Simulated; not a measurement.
# 4 H2O + 1 HF in a periodic box: molecular dynamics

Aim: see how the packed molecules move, order and perhaps react. The start is relaxed first. Runs: 300 steps of 0.5 fs under a Langevin thermostat at 1500 K; 400 steps of 0.5 fs under a Langevin thermostat and barostat at 1500 K and 20 GPa. The molecules were packed at random to 0.993 g/cm³.

Method: DFT PBEsol, plane waves, PAW, scalar-relativistic, no spin polarisation.

### 1 The structure to begin with

The cell holds 14 atoms (FH9O4): a = 5.360 Å, b = 5.360 Å, c = 5.360 Å, α = 90.00°, β = 90.00°, γ = 90.00°.

Coordinates:

```xyz
14
Lattice="5.3601 0.0000 0.0000 0.0000 5.3601 0.0000 0.0000 0.0000 5.3601" Properties=species:S:1:pos:R:3 pbc="T T T"
O     3.5830    2.8428    4.6848
H     3.9246    3.3435    3.9294
H     3.5544    1.9286    4.3663
O     0.8356    1.0526    1.7692
H     1.3624    1.0756    2.5816
H     1.1904    1.7816    1.2392
O     0.6576    4.2121    4.4629
H     1.1724    5.0228    4.5888
H     0.4224    3.9418    5.3627
O     2.2196    4.0415    2.2926
H     3.1509    3.8075    2.1661
H     1.8582    4.0588    1.3941
F     4.0588    0.3693    0.5916
H     4.1514    0.2556   -0.3307
```

### 2 Relaxing the start

The input, input.yaml:

```yaml
accuracy: low
crystal:
  lattice:
    - [5.360108, 0.0, 0.0]
    - [0.0, 5.360108, 0.0]
    - [0.0, 0.0, 5.360108]
  atoms:
    - { symbol: O, position: [0.6684608, 0.5303661, 0.8740191] }
    - { symbol: H, position: [0.7321777, 0.6237813, 0.733073] }
    - { symbol: H, position: [0.6631179, 0.3597995, 0.8146008] }
    - { symbol: O, position: [0.1558989, 0.1963823, 0.3300613] }
    - { symbol: H, position: [0.2541756, 0.2006728, 0.4816375] }
    - { symbol: H, position: [0.2220784, 0.3323848, 0.2311896] }
    - { symbol: O, position: [0.1226778, 0.7858328, 0.832609] }
    - { symbol: H, position: [0.2187311, 0.9370738, 0.8561028] }
    - { symbol: H, position: [0.0787962, 0.735395, 1.0004853] }
    - { symbol: O, position: [0.4140982, 0.7539991, 0.4277086] }
    - { symbol: H, position: [0.5878465, 0.7103342, 0.4041092] }
    - { symbol: H, position: [0.3466776, 0.757221, 0.2600896] }
    - { symbol: F, position: [0.7572248, 0.068894, 0.1103662] }
    - { symbol: H, position: [0.7745008, 0.047693, -0.0617038] }
basis:
  ecutwfc: 420.0
kpoints:
  mp_grid: { grid: [1, 1, 1] }
hamiltonian:
  xc: pbesol
scf:
  occupations: { method: fermi_dirac, width: 0.02 }
  lower_state_search: "off"
relax:
  f_tol: 0.3
  max_steps: 15
  adjacent_minimum: "off"
```

Run with:

```
> dft run input.yaml --threads 1 --pin off --max-ram 3072MiB --backend cpu --events-out ev --progress --plain --runs-dir out
```

Log, cut to the lines that bear on the results:

```text
Warning: RAYON_NUM_THREADS=1 ignored (pool sized by the plan → 1); use --threads N
[...]
Pseudopotentials: kind: paw
Pseudopotential: O, paw, valence charge 6, recommended cutoff 420 eV (normal), O.paw
Pseudopotential: H, paw, valence charge 1, recommended cutoff 420 eV (normal), H.paw
Pseudopotential: F, paw, valence charge 7, recommended cutoff 420 eV (normal), F.paw
Functional definition: PBEsol
[...]
Crystal: 14 atoms, lattice volume = 154.000 Å³
Basis set: ecut = 420 eV, 2969 PW (Γ), exchange–correlation on 72×72×72 points (8 copies of the dense FFT grid, shifted against one another)
Bands: 34, of which v1, the nominal top of the filled ones, is band 20 counted from 1 (19 counted from 0)
Symmetry: 1 space group operations
Space group: P1 (ITA 1), of the structure as read, at distance tolerance 5.4e-5 Å
k-points: 1
[...]
SCF iter   1: F=—  HF=-3184.254708 eV  |F-HF|=—  |Δ(HF+E_count)|=         —  Δρ=5.91e-3  dr2=4.83e-2  ethr=1.77e-3  ⟨swp⟩=6.0  Hψ=180  notcnv=0  defer=4
[...]
relax step   1: F+E_penalty+E_count = -3184.23826749 eV  Δ(F+E_penalty+E_count) = +0.000e0 eV  max|allowed force component| = 5.356e-1 eV/Å  Δτ_max = 0.0000 Å  (6 SCF iters, dr2 threshold 1.00e-4 eV, accepted)
[...]
relax step   3: F+E_penalty+E_count = -3184.98447438 eV  Δ(F+E_penalty+E_count) = -3.290e-1 eV  max|allowed force component| = 2.113e0 eV/Å  Δτ_max = 0.1952 Å  (7 SCF iters, dr2 threshold 1.00e-4 eV, accepted)
[...]
relax step   4: F+E_penalty+E_count = -3185.37506963 eV  Δ(F+E_penalty+E_count) = -3.906e-1 eV  max|allowed force component| = 1.384e0 eV/Å  Δτ_max = 0.1981 Å  (6 SCF iters, dr2 threshold 1.00e-4 eV, accepted)
```

### 3 The log goes on: start relaxed

Output, continued:

```text
preconditioner: auto → Resta (q_TF=auto, 2.179 Å⁻¹)  ε∞=2.2  [insulator: Δε(μ)=4.336 eV  Ē_g=17.593 eV  σ=0.020 eV  W_gap=1.00  n_scr=26 (ndim 8)  ℏωp=18.9 eV  f_vac=0.294  D(μ)=0.00/eV (n_scr^D=0)  ε∞_Penn≈2.2]
relax step   5: F+E_penalty+E_count = -3185.65550563 eV  Δ(F+E_penalty+E_count) = -2.804e-1 eV  max|allowed force component| = 1.408e0 eV/Å  Δτ_max = 0.1931 Å  (6 SCF iters, dr2 threshold 1.00e-4 eV, accepted)
preconditioner: auto → Resta (q_TF=auto, 2.179 Å⁻¹)  ε∞=2.1  [insulator: Δε(μ)=4.528 eV  Ē_g=17.678 eV  σ=0.020 eV  W_gap=1.00  n_scr=26 (ndim 8)  ℏωp=18.9 eV  f_vac=0.301  D(μ)=0.00/eV (n_scr^D=0)  ε∞_Penn≈2.1]
relax step   6: F+E_penalty+E_count = -3185.90480013 eV  Δ(F+E_penalty+E_count) = -2.493e-1 eV  max|allowed force component| = 8.813e-1 eV/Å  Δτ_max = 0.1951 Å  (6 SCF iters, dr2 threshold 1.00e-4 eV, accepted)
preconditioner: auto → Resta (q_TF=auto, 2.179 Å⁻¹)  ε∞=2.1  [insulator: Δε(μ)=4.751 eV  Ē_g=17.753 eV  σ=0.020 eV  W_gap=1.00  n_scr=26 (ndim 8)  ℏωp=18.9 eV  f_vac=0.314  D(μ)=0.00/eV (n_scr^D=0)  ε∞_Penn≈2.1  vacuum switching on, ρ_ref=2.3e-2 e/Å³]
relax step   7: F+E_penalty+E_count = -3186.20462353 eV  Δ(F+E_penalty+E_count) = -2.998e-1 eV  max|allowed force component| = 9.601e-1 eV/Å  Δτ_max = 0.2000 Å  (7 SCF iters, dr2 threshold 1.00e-4 eV, accepted)
preconditioner: auto → Resta (q_TF=auto, 2.179 Å⁻¹)  ε∞=2.1  [insulator: Δε(μ)=4.867 eV  Ē_g=17.742 eV  σ=0.020 eV  W_gap=1.00  n_scr=26 (ndim 8)  ℏωp=18.9 eV  f_vac=0.320  D(μ)=0.00/eV (n_scr^D=0)  ε∞_Penn≈2.1]
relax step   8: F+E_penalty+E_count = -3186.50743710 eV  Δ(F+E_penalty+E_count) = -3.028e-1 eV  max|allowed force component| = 2.025e0 eV/Å  Δτ_max = 0.1921 Å  (7 SCF iters, dr2 threshold 1.00e-4 eV, accepted)
preconditioner: auto → Resta (q_TF=auto, 2.179 Å⁻¹)  ε∞=2.1  [insulator: Δε(μ)=4.989 eV  Ē_g=17.855 eV  σ=0.020 eV  W_gap=1.00  n_scr=26 (ndim 8)  ℏωp=18.9 eV  f_vac=0.322  D(μ)=0.00/eV (n_scr^D=0)  ε∞_Penn≈2.1  vacuum switching on, ρ_ref=2.3e-2 e/Å³]
relax step   9: F+E_penalty+E_count = -3186.76865004 eV  Δ(F+E_penalty+E_count) = -2.612e-1 eV  max|allowed force component| = 1.939e0 eV/Å  Δτ_max = 0.1952 Å  (6 SCF iters, dr2 threshold 1.00e-4 eV, accepted)
preconditioner: auto → Resta (q_TF=auto, 2.179 Å⁻¹)  ε∞=2.1  [insulator: Δε(μ)=5.268 eV  Ē_g=18.046 eV  σ=0.020 eV  W_gap=1.00  n_scr=26 (ndim 8)  ℏωp=18.9 eV  f_vac=0.327  D(μ)=0.00/eV (n_scr^D=0)  ε∞_Penn≈2.1  vacuum switching on, ρ_ref=2.4e-2 e/Å³]
relax step  10: F+E_penalty+E_count = -3186.96338894 eV  Δ(F+E_penalty+E_count) = -1.947e-1 eV  max|allowed force component| = 1.318e0 eV/Å  Δτ_max = 0.2000 Å  (6 SCF iters, dr2 threshold 1.00e-4 eV, accepted)
preconditioner: auto → Resta (q_TF=auto, 2.179 Å⁻¹)  ε∞=2.1  [insulator: Δε(μ)=5.389 eV  Ē_g=18.264 eV  σ=0.020 eV  W_gap=1.00  n_scr=26 (ndim 8)  ℏωp=18.9 eV  f_vac=0.338  D(μ)=0.00/eV (n_scr^D=0)  ε∞_Penn≈2.1  vacuum switching on, ρ_ref=2.4e-2 e/Å³]
relax step  11: F+E_penalty+E_count = -3187.13616407 eV  Δ(F+E_penalty+E_count) = -1.728e-1 eV  max|allowed force component| = 3.127e-1 eV/Å  Δτ_max = 0.1935 Å  (6 SCF iters, dr2 threshold 1.00e-4 eV, accepted)
preconditioner: auto → Resta (q_TF=auto, 2.179 Å⁻¹)  ε∞=2.1  [insulator: Δε(μ)=5.434 eV  Ē_g=18.396 eV  σ=0.020 eV  W_gap=1.00  n_scr=26 (ndim 8)  ℏωp=18.9 eV  f_vac=0.350  D(μ)=0.00/eV (n_scr^D=0)  ε∞_Penn≈2.1  vacuum switching on, ρ_ref=2.5e-2 e/Å³]
relax step  12: F+E_penalty+E_count = -3187.25014986 eV  Δ(F+E_penalty+E_count) = -1.140e-1 eV  max|allowed force component| = 3.856e-1 eV/Å  Δτ_max = 0.2000 Å  (8 SCF iters, accepted)
preconditioner: auto → Resta (q_TF=auto, 2.179 Å⁻¹)  ε∞=2.1  [insulator: Δε(μ)=5.443 eV  Ē_g=18.394 eV  σ=0.020 eV  W_gap=1.00  n_scr=26 (ndim 8)  ℏωp=18.9 eV  f_vac=0.361  D(μ)=0.00/eV (n_scr^D=0)  ε∞_Penn≈2.1]
[...]
SCF iter   7: F=—  HF=-3187.292317 eV  |F-HF|=—  |Δ(HF+E_count)|=   6.54e-6  Δρ=1.82e-5  dr2=5.87e-7  ethr=2.61e-8  ⟨swp⟩=2.0  Hψ=42  notcnv=0  defer=5
SCF iter   8: F=-3187.292318 eV  HF=-3187.292318 eV  |F-HF|=3.32e-8  |Δ(HF+E_count)|=   5.76e-7  Δρ=8.54e-6  dr2=8.36e-8  ethr=2.50e-10  ⟨swp⟩=5.0  Hψ=112  notcnv=0
SCF 13 converged in 8 iterations: F = -3187.292318 eV  dr2 = 8.36e-8
relax step  13: F+E_penalty+E_count = -3187.29231789 eV  Δ(F+E_penalty+E_count) = -4.217e-2 eV  max|allowed force component| = 1.977e-1 eV/Å  Δτ_max = 0.1948 Å  (8 SCF iters, accepted)
SCF converged after 8 iterations
Free energy (F): -3187.292318 eV
Harris-Foulkes:  -3187.292318 eV  (|F-HF|=3.32e-8)
Internal energy: -3187.292318 eV  (E = F + TS)
E sigma→0 (E₀):  -3187.292318 eV
Fermi energy:    -0.742273 eV
--- Per-component energies (eV) ---
  E_band       = -410.205326
  E_kinetic    = 1026.961538
  E_local      = -3504.004278  (includes V_loc(G=0)·N_el)
  E_nonlocal   = 282.567907
  E_hartree    = 1287.030799
  E_xc         = -444.686114
  E_vxc        = -572.058728  (∫ρ·V_xc dr)
  E_paw        = -810.545845  (= ΣΔE_a)
  E_vpaw       = -217.739669  (= ΣTr[D̂ρ^β])
  E_aug_tail   = 0.001932  (compensation charges beyond the density's cutoff)
  E_ewald      = -1024.801850
  E_core_change = 0.183594  (= ΣΔE_core)
  E_smearing   = -0.000000  (= −TS)
  E_closure    = -0.000000  (closes the sum)
  Σ components = -3187.292318   (vs F -3187.292318, Δ=0.00e0)
--- Forces (eV/Å), atoms counted from 1 ---
  atom   1  O      0.08325114     0.08373716    -0.14963486
  atom   2  H      0.06898802     0.04613369     0.12116652
  atom   3  H      0.03976129     0.12337508    -0.04360300
  atom   4  O      0.03099115     0.10275039     0.06046259
  atom   5  H      0.00785278     0.05443738    -0.19766978
  atom   6  H     -0.00437525    -0.11322228     0.11812205
  atom   7  O     -0.11936847     0.12620191     0.04009360
  atom   8  H     -0.09225018    -0.04987061     0.04438678
  atom   9  H     -0.04457562    -0.10349357     0.03528417
  atom  10  O     -0.10184242     0.12795436    -0.06608074
  atom  11  H     -0.00488158    -0.08255638     0.00562216
  atom  12  H      0.03072157    -0.14942658     0.03379587
  atom  13  F      0.15026026    -0.19688825    -0.00588349
  atom  14  H     -0.04450724     0.03080803     0.00393939
  max |Σ_I F_I| component: 5.97e-5 eV/Å
--- Relaxed structure (13 steps of the walk, 13 accepted, 0 SCFs on fresh bases) ---
  F+E_penalty+E_count = -3187.29231789 eV   max|allowed force component| = 1.977e-1 eV/Å
  atoms:
    - { symbol: O, position: [0.7417226396596451, 0.6062382919956183, 0.7920106865222156] }
    - { symbol: H, position: [0.6573318119784992, 0.6061098266988042, 0.6231469528406938] }
    - { symbol: H, position: [0.725408558176343, 0.43866530923041674, 0.8725355448349883] }
    - { symbol: O, position: [0.24525277583250224, 0.054993996924059034, 0.39494646371565706] }
    - { symbol: H, position: [0.17500463518609544, 0.047564650697615146, 0.5660332486976595] }
    - { symbol: H, position: [0.3168252434469999, 0.22162226396839174, 0.3725359048559378] }
    - { symbol: O, position: [0.024385397327998756, 0.9605282804208585, 0.869273600036835] }
    - { symbol: H, position: [0.14194326975090327, 0.940338546451482, 1.0076665580078898] }
    - { symbol: H, position: [-0.07653901084141324, 0.7916105165102041, 0.8375895353325811] }
    - { symbol: O, position: [0.4995250467885266, 0.63434240866078, 0.3700066602702952] }
    - { symbol: H, position: [0.5862146302191696, 0.6247673385227981, 0.21040901223946648] }
    - { symbol: H, position: [0.4213083803316101, 0.805486508342957, 0.37321878278376186] }
    - { symbol: F, position: [0.6939357688876909, 0.20913829274241175, 0.03845298172136387] }
    - { symbol: H, position: [0.8441431532554303, 0.09842346883360457, -0.033477731859344] }
```

Run time: 13 s. Hardware: 1 thread of Arm Neoverse V1, shared host; peak memory 0.29 GiB.

Step by step:

| step | energy from step 1 (eV/cell) | largest force component (eV/Å) |
| --- | --- | --- |
| 1 | 0.0000 | 0.5356 |
| 2 | -0.4172 | 1.7595 |
| 3 | -0.7462 | 2.1125 |
| 4 | -1.1368 | 1.3845 |
| 5 | -1.4172 | 1.4078 |
| 6 | -1.6665 | 0.8813 |
| 7 | -1.9664 | 0.9601 |
| 8 | -2.2692 | 2.0250 |
| 9 | -2.5304 | 1.9388 |
| 10 | -2.7251 | 1.3179 |
| 11 | -2.8979 | 0.3127 |
| 12 | -3.0119 | 0.3856 |
| 13 | -3.0541 | 0.1977 |

Step 1 is the start.

The atom that moved most is H9, by 1.24 Å.

### 4 Run 1

300 steps of 0.5 fs under a Langevin thermostat at 1500 K, from the relaxed start.

The input, input.yaml:

```yaml
accuracy: low
crystal:
  lattice:
    - [5.360108, 0.0, 0.0]
    - [0.0, 5.360108, 0.0]
    - [0.0, 0.0, 5.360108]
  atoms:
    - { symbol: O, position: [0.74172264, 0.60623829, 0.79201069] }
    - { symbol: H, position: [0.65733181, 0.60610983, 0.62314695] }
    - { symbol: H, position: [0.72540856, 0.43866531, 0.87253554] }
    - { symbol: O, position: [0.24525278, 0.054994, 0.39494646] }
    - { symbol: H, position: [0.17500464, 0.04756465, 0.56603325] }
    - { symbol: H, position: [0.31682524, 0.22162226, 0.3725359] }
    - { symbol: O, position: [0.0243854, 0.96052828, 0.8692736] }
    - { symbol: H, position: [0.14194327, 0.94033855, 1.00766656] }
    - { symbol: H, position: [-0.07653901, 0.79161052, 0.83758954] }
    - { symbol: O, position: [0.49952505, 0.63434241, 0.37000666] }
    - { symbol: H, position: [0.58621463, 0.62476734, 0.21040901] }
    - { symbol: H, position: [0.42130838, 0.80548651, 0.37321878] }
    - { symbol: F, position: [0.69393577, 0.20913829, 0.03845298] }
    - { symbol: H, position: [0.84414315, 0.09842347, -0.03347773] }
basis:
  ecutwfc: 420.0
kpoints:
  mp_grid: { grid: [1, 1, 1] }
hamiltonian:
  xc: pbesol
scf:
  occupations: { method: fermi_dirac, width: 0.02 }
  lower_state_search: "off"
md:
  timestep: 0.5
  n_steps: 300
  ensemble: nvt_langevin
  temperature: 1500.0
  initial_velocities: maxwell_boltzmann
  seed: 307953
  friction: 0.02
```

Run with:

```
> dft run input.yaml --threads 1 --pin off --max-ram 3072MiB --backend cpu --events-out ev --progress --plain --runs-dir out
```

Log, cut to the lines that bear on the results:

```text
Warning: md: disabling space-group detection — thermal motion breaks the input geometry's symmetry, so no spatial operation reduces the k-mesh or symmetrises the density; time reversal is kept, so that k and −k are solved as one point where they differ and the mesh holds both, and exact [...]
Warning: RAYON_NUM_THREADS=1 ignored (pool sized by the plan → 1); use --threads N
[...]
[... 3 set-up lines as earlier in the session ...]
[...]
md step     3: t =     1.50 fs  T =  1147.9 K  F+E_penalty+E_count = -3186.71779815 eV  E_kin = 2.077199 eV  (8 SCF iters)
[...]
md step     6: t =     3.00 fs  T =  1029.3 K  F+E_penalty+E_count = -3186.46598980 eV  E_kin = 1.862656 eV  (7 SCF iters)
[...]
md step     9: t =     4.50 fs  T =  1107.9 K  F+E_penalty+E_count = -3186.51709756 eV  E_kin = 2.004863 eV  (7 SCF iters)
[...]
md step    11: t =     5.50 fs  T =   974.5 K  F+E_penalty+E_count = -3186.32764681 eV  E_kin = 1.763487 eV  (6 SCF iters)
md step    12: t =     6.00 fs  T =  1019.0 K  F+E_penalty+E_count = -3186.22966602 eV  E_kin = 1.844048 eV  (6 SCF iters)
```

(Part 1 of 3 ends here.)
